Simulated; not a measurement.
C2H6SSi2, SMILES C=C1[SiH2][SiH2]S1, energies of removing a hydrogen

Program: an electronic-structure code, Python API.

Input file `c2h6ssi2.xyz`:
```text
11

C    -0.68710    1.93790    0.48430
C    -0.48730    0.74330    0.02100
Si    0.15800   -0.79850    0.88930
Si    0.76510   -1.37480   -1.18350
S    -0.76190    0.13370   -1.63290
H    -0.54420    2.27220    1.50350
H    -1.11590    2.74140   -0.18760
H    -0.84890   -1.54610    1.58730
H     1.33780   -0.46180    1.84690
H     2.03320   -0.98670   -1.67200
H     0.21650   -2.71760   -1.63560
```

`c2h6ssi2.py`:
```python
import dft as az

BASIS = 'def2-SVPD'
FUNCTIONAL = 'b3lyp'


def energy(molecule, charge=0, unpaired=0):
    calc = (
        molecule.calculation()
        .basis(gaussian=BASIS)
        .functional(FUNCTIONAL)
        .accuracy('medium')
    )
    if charge:
        calc = calc.charge(charge)
    if unpaired:
        calc = calc.spin('collinear', total=unpaired)
    report = calc.run(threads=1).report
    if report['published_state_doubts']:
        print('  doubts:', report['published_state_doubts'])
    return report['free_energy_ev']

def without(molecule, index):
    rest = az.Crystal.molecule()
    for i, site in enumerate(molecule.cartesian_sites):
        if i != index:
            rest = rest.atom(site.symbol, site.position_ang)
    return rest

geometry = az.Crystal.molecule_from_extxyz('c2h6ssi2.xyz')

whole = energy(geometry, 0)
hydrogen = energy(az.Crystal.molecule().atom('H', (0, 0, 0)), 0, 1)
print(f'E(molecule) = {whole:.5f} eV, E(H) = {hydrogen:.5f} eV')
for index in [6, 8, 10]:
    radical = energy(without(geometry, index), 0, 1)
    print(f'H{index}: homolysis {(radical + hydrogen - whole):.3f} eV')
```

Output of `python c2h6ssi2.py`:
```text
E(molecule) = -28753.41750 eV, E(H) = -13.63995 eV
H6: homolysis 4.852 eV
H8: homolysis 3.886 eV
H10: homolysis 3.884 eV
```

Caveats:
- These settings explore the input space; basis and method may be short of convergence.
- The geometry is a force-field or estimated start, not a minimum of this method, and the basis set is short of its limit. All parts are taken at fixed geometry, without zero-point energy.
- b3lyp holds the VWN-RPA fit, as in Gaussian; the form of ORCA and Turbomole is b3lyp5.
- Hardware and time: 65 s on 1 thread of Arm Neoverse V2, with other jobs on the host, peak memory 0.58 GiB.
